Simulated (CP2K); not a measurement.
# MNDO run of BSnSiNH7F (SMILES N[SiH]([SnH3])BF)

What is the vertical ionisation energy of BSnSiNH7F at MNDO? 

Program for the calculation: CP2K 2026.2.

2 further runs of the same task are left out: 1 that didn't finish, 1 set aside as unsound or not needed.

## Step 1: The structure to begin with

BSnSiNH7F: 12 atoms, total charge 0, spin state singlet. SMILES: `N[SiH]([SnH3])BF`. The shape comes from a force field and isn't a relaxed structure. This is one conformer, not always the lowest.

Bond lengths: N1–Si2 1.765 Å, Si2–Sn3 2.482 Å, Si2–B4 1.948 Å, B4–F5 1.440 Å, N1–H6 1.100 Å, N1–H7 1.071 Å, Si2–H8 1.475 Å, Sn3–H9 1.796 Å, Sn3–H10 1.767 Å, Sn3–H11 1.763 Å, B4–H12 1.155 Å. Some angles: N1–Si2–Sn3 107.7°, N1–Si2–B4 114.0°, Sn3–Si2–B4 107.4°, Si2–B4–F5 119.1°, N1–Si2–H8 110.7°, Sn3–Si2–H8 108.6°, B4–Si2–H8 108.2°, Si2–N1–H6 105.3°, Si2–N1–H7 105.7°, Si2–Sn3–H9 111.0°.

## Step 2: Energy and gradient at MNDO

The input, qs.inp:

```
&force_eval
 method Quickstep
 &dft
  &qs
   method MNDO
   eps_default 1.0E-10
   &se
    &coulomb
     cutoff [angstrom] 50
     rc_range [angstrom] 0
    &end
    &exchange
     cutoff [angstrom] 50
     rc_range [angstrom] 0
    &end
   &end
  &end
  &poisson
   periodic NONE
   poisson_solver ANALYTIC
  &end
  &scf
   scf_guess ATOMIC
   eps_scf 1.0E-07
   max_scf 100
   added_mos 4
   &diagonalization
    algorithm STANDARD
   &end
   &mixing
    method DIRECT_P_MIXING
    alpha 0.4
   &end
  &end
  &print
   &moments
    periodic F
    reference COM
    max_moment 1
   &end
   &mo ON
    energies T
    occupation_numbers T
    ndigits 6
    &each
     qs_scf 0
    &end
    add_last NUMERIC
   &end
   &hirshfeld OFF
   &end
  &end
 &end
 &subsys
  &cell
   abc 13.6 12.8 12.7
   periodic NONE
  &end
  &coord
   N      4.787850     5.284500     6.264400
   Si     6.266550     5.938500     5.556200
   Sn     8.075350     5.710700     7.240900
   B      6.149250     7.823200     5.078500
   F      5.750950     8.776800     6.081900
   H      3.992450     5.519200     5.542100
   H      4.546450     5.932800     7.082000
   H      6.647650     5.180600     4.349600
   H      7.700650     6.658800     8.720100
   H      9.607550     6.309900     6.597100
   H      8.279850     4.023200     7.709600
   H      6.247850     8.164600     3.979900
  &end
 &end
 &print
  &forces ON
  &end
 &end
&end

&global
 project qs
 run_type ENERGY_FORCE
 print_level MEDIUM
&end
```

The run is started by

```
$ OMP_NUM_THREADS=1 cp2k.psmp -i qs.inp > qs.out 2>&1
```

The program printed:

```text
CP2K| version string:                                       CP2K version 2026.2
 CP2K| Input file name                                                    qs.inp

 GLOBAL| Basis set file name                                           BASIS_SET
 GLOBAL| Potential file name                                           POTENTIAL
 GLOBAL| Coordinate file name                                      __STD_INPUT__
 GLOBAL| Method name                                                        CP2K
 GLOBAL| Project name                                                         qs
 GLOBAL| Run type                                                   ENERGY_FORCE
 GLOBAL| FFT library                                                       FFTW3
 GLOBAL| Diagonalization library                                       ScaLAPACK
 GLOBAL| Global print level                                               MEDIUM
 GLOBAL| Total number of message passing processes                             1
 GLOBAL| Number of threads for this process                                    1
 GLOBAL| CPU model name                                                  UNKNOWN

 CELL| Volume [angstrom^3]:                                          2210.816000
 CELL| Vector a [angstrom]:      13.600     0.000     0.000   |a| =    13.600000
 CELL| Vector b [angstrom]:       0.000    12.800     0.000   |b| =    12.800000
 CELL| Vector c [angstrom]:       0.000     0.000    12.700   |c| =    12.700000
 CELL| Angle (b,c), alpha [degree]:                                    90.000000
 CELL| Angle (a,c), beta  [degree]:                                    90.000000
 CELL| Angle (a,b), gamma [degree]:                                    90.000000
 CELL| Numerically orthorhombic:                                             YES
 CELL| Periodicity                                                          NONE

 GENERATE|  Preliminary Number of Bonds generated:                             0
 GENERATE|  Achieved consistency in connectivity generation.

                                   2008 - 2015

 SEMIEMPIRICAL|                             Coulomb Integral cutoff/taper values
 SEMIEMPIRICAL| Cutoff [a.u.]                                             94.486
 SEMIEMPIRICAL| Taper  [a.u.]                                             94.486
 SEMIEMPIRICAL| Range  [a.u.]                                              0.000

 SEMIEMPIRICAL|                            Exchange Integral cutoff/taper values
 SEMIEMPIRICAL| Cutoff [a.u.]                                             94.486
 SEMIEMPIRICAL| Taper  [a.u.]                                             94.486
 SEMIEMPIRICAL| Range  [a.u.]                                              0.000

 ATOMIC KIND INFORMATION

  1. Atomic kind: N                                     Number of atoms:       1

     Orbital Basis Set                                           Nitrogen_STO-6G

       Number of orbital shell sets:                                           2
       Number of orbital shells:                                               2
       Number of primitive Cartesian functions:                               12
       Number of Cartesian basis functions:                                    4
       Number of spherical basis functions:                                    4
       Norm type:                                                              2

     AE Potential information for                                       Nitrogen
       Gaussian exponent of the core charge distribution:               3.555556
       Electronic configuration (s p d ...):                       2   3   0   0

  2. Atomic kind: Si                                    Number of atoms:       1

     Orbital Basis Set                                            Silicon_STO-6G

       Number of orbital shell sets:                                           2
       Number of orbital shells:                                               2
       Number of primitive Cartesian functions:                               12
       Number of Cartesian basis functions:                                    4
       Number of spherical basis functions:                                    4
       Norm type:                                                              2

     AE Potential information for                                        Silicon
       Gaussian exponent of the core charge distribution:               1.623245
       Electronic configuration (s p d ...):                       2   2   0   0

  3. Atomic kind: Sn                                    Number of atoms:       1

     Orbital Basis Set                                                Tin_STO-6G

       Number of orbital shell sets:                                           2
       Number of orbital shells:                                               2
       Number of primitive Cartesian functions:                               12
       Number of Cartesian basis functions:                                    4
       Number of spherical basis functions:                                    4
       Norm type:                                                              2

     AE Potential information for                                            Tin
       Gaussian exponent of the core charge distribution:               1.005986
       Electronic configuration (s p d ...):                       2   2   0   0

  4. Atomic kind: B                                     Number of atoms:       1

     Orbital Basis Set                                              Boron_STO-6G

[... 98 lines left out ...]
 Number of electrons:                                                         30
 Number of occupied orbitals:                                                 15
 Number of molecular orbitals:                                                19

 Number of orbital functions:                                                 27
 Number of independent orbital functions:                                     27

 SCF WAVEFUNCTION OPTIMIZATION

  Step     Update method      Time    Convergence         Total energy    Change
  ------------------------------------------------------------------------------
     1 P_Mix/Diag. 0.40E+00    0.0     0.84448055       -31.6187637074 -3.16E+01
     2 P_Mix/Diag. 0.40E+00    0.0     0.49689527       -33.7677219413 -2.15E+00
     3 P_Mix/Diag. 0.40E+00    0.0     0.29751102       -35.3427778167 -1.58E+00
     4 P_Mix/Diag. 0.40E+00    0.0     0.17812451       -36.3984098879 -1.06E+00
     5 P_Mix/Diag. 0.40E+00    0.0     0.10664739       -37.0747238868 -6.76E-01
     6 P_Mix/Diag. 0.40E+00    0.0     0.06768923       -37.4974437235 -4.23E-01
     7 DIIS/Diag.  0.60E-02    0.0     0.09620871       -37.7579266151 -2.60E-01
     8 DIIS/Diag.  0.66E-03    0.0     0.00134664       -38.1620824070 -4.04E-01
     9 DIIS/Diag.  0.71E-03    0.0     0.01834510       -38.1620800686  2.34E-06
    10 DIIS/Diag.  0.63E-02    0.0     0.01716365       -38.1616492775  4.31E-04
    11 DIIS/Diag.  0.11E-02    0.0     0.00478103       -38.1620740219 -4.25E-04
    12 DIIS/Diag.  0.16E-03    0.0     0.00047054       -38.1620922937 -1.83E-05
    13 DIIS/Diag.  0.71E-04    0.0     0.00044244       -38.1620927620 -4.68E-07
    14 DIIS/Diag.  0.31E-04    0.0     0.00030981       -38.1620929276 -1.66E-07
    15 DIIS/Diag.  0.10E-04    0.0     0.00007025       -38.1620929712 -4.37E-08
    16 DIIS/Diag.  0.22E-05    0.0     0.00001243       -38.1620929737 -2.43E-09
    17 DIIS/Diag.  0.10E-05    0.0     0.00000679       -38.1620929738 -1.44E-10
    18 DIIS/Diag.  0.22E-06    0.0     0.00000062       -38.1620929738 -3.37E-11
    19 DIIS/Diag.  0.13E-06    0.0     0.00000045       -38.1620929738 -9.45E-13
    20 DIIS/Diag.  0.74E-07    0.0     0.00000019       -38.1620929738 -2.56E-13
    21 DIIS/Diag.  0.63E-07    0.0     0.00000018       -38.1620929738  0.00E+00
    22 DIIS/Diag.  0.59E-07    0.0     0.00000013       -38.1620929738 -7.11E-15
    23 DIIS/Diag.  0.40E-07    0.0     0.00000007       -38.1620929738 -7.11E-14

  *** SCF run converged in    23 steps ***

  Core-core repulsion energy [eV]:                           1848.12721175384422
  Core Hamiltonian energy [eV]:                             -1649.87855099086482
  Two-electron integral energy [eV]:                        -2473.38404288761603
  Electronic energy [eV]:                                   -2886.57057243467307

  Total energy [eV]:                                        -1038.44336068082885

  Atomic reference energy [eV]:                              1037.32380535869379
  Heat of formation [kcal/mol]:                               -25.81756110207304

 MO| EIGENVALUES AND OCCUPATION NUMBERS
 MO|
 MO|  Index      Eigenvalue [a.u.]        Eigenvalue [eV]             Occupation
 MO|      1              -1.631668             -44.399951               2.000000
 MO|      2              -1.209885             -32.922640               2.000000
 MO|      3              -0.822463             -22.380366               2.000000
[... 15 lines of this table left out ...]
 MO|     19               0.040510               1.102325               0.000000
 MO| Sum:                                                              30.000000
 MO| E(Fermi):           -0.372970 a.u.        -10.149020 eV
 MO| Band gap:            0.324366 a.u.          8.826459 eV

 POPULATION ANALYSIS

  # Atom   Element   Kind        Atomic population                    Net charge
       1      N         1                 5.508226                     -0.508226
       2      Si        2                 2.667019                      1.332981
       3      Sn        3                 4.216609                     -0.216609
[... 8 lines of this table left out ...]
      12      H         6                 1.071988                     -0.071988
 # Total charge                          30.000000                      0.000000

 SE_DIPOLE| Dipole type                                             non-periodic
 SE_DIPOLE| Moment [a.u.]           0.42136956      -0.02889665       0.75389101
 SE_DIPOLE| Moment [Debye]          1.07101450      -0.07344795       1.91619964
 SE_DIPOLE| Derivative [a.u.]       0.00000000       0.00000000       0.00000000

 ENERGY| Total FORCE_EVAL ( QS ) energy [hartree]            -38.162092973842931

 FORCES| Atomic forces [hartree/bohr]
 FORCES|   Atom     x               y               z               |f|
 FORCES|      1 -5.18454606E-02  7.21675497E-02 -1.93465746E-02   9.09417229E-02
 FORCES|      2  2.18761787E-02 -2.66981356E-02 -1.42284759E-02   3.73337269E-02
 FORCES|      3  2.25131939E-02  4.53665297E-04  2.37394931E-02   3.27202268E-02
[... 9 lines of this table left out ...]
 FORCES| Sum     6.10622664E-16  9.57567359E-16 -1.45716772E-16
 FORCES| Total atomic force                                       1.14500160E-15

 MEMORY| Estimated peak process memory [MiB]                                 138

 -------------------------------------------------------------------------------
 ----                             MULTIGRID INFO                            ----
 -------------------------------------------------------------------------------
 total grid count     :          4422              cutoff [a.u.]            1.00

 -------------------------------------------------------------------------------
 -                                                                             -
 -                                T I M I N G                                  -
 -                                                                             -
 -------------------------------------------------------------------------------
 SUBROUTINE                       CALLS  ASD         SELF TIME        TOTAL TIME
                                MAXIMUM       AVERAGE  MAXIMUM  AVERAGE  MAXIMUM
 CP2K                                 1  1.0    0.004    0.004    0.064    0.064
 qs_forces                            1  2.0    0.000    0.000    0.053    0.053
 qs_energies                          1  3.0    0.000    0.000    0.050    0.050
 scf_env_do_scf                       1  4.0    0.000    0.000    0.048    0.048
 scf_env_do_scf_inner_loop           23  5.0    0.001    0.001    0.048    0.048
 qs_scf_new_mos                      23  6.0    0.000    0.000    0.032    0.032
 calculate_dm_sparse                 23  7.0    0.000    0.000    0.019    0.019
 cp_dbcsr_plus_fm_fm_t               23  8.0    0.000    0.000    0.019    0.019
 dbcsr_multiply_generic              23  9.0    0.001    0.001    0.014    0.014
 rebuild_ks_matrix                   24  6.9    0.000    0.000    0.012    0.012
 build_se_fock_matrix                24  7.9    0.000    0.000    0.012    0.012
 qs_ks_update_qs_env                 23  6.0    0.000    0.000    0.011    0.011
 build_fock_matrix_coulomb           24  8.9    0.003    0.003    0.008    0.008
 make_m2s                            46 10.0    0.000    0.000    0.007    0.007
 qs_init_subsys                       1  2.0    0.001    0.001    0.006    0.006
 -------------------------------------------------------------------------------

 -------------------------------------------------------------------------------
```

It took 0.44 s on 1 thread of Arm Neoverse N1, shared host; peak memory 0.14 GiB.

(Part 1 of 2 ends here.)
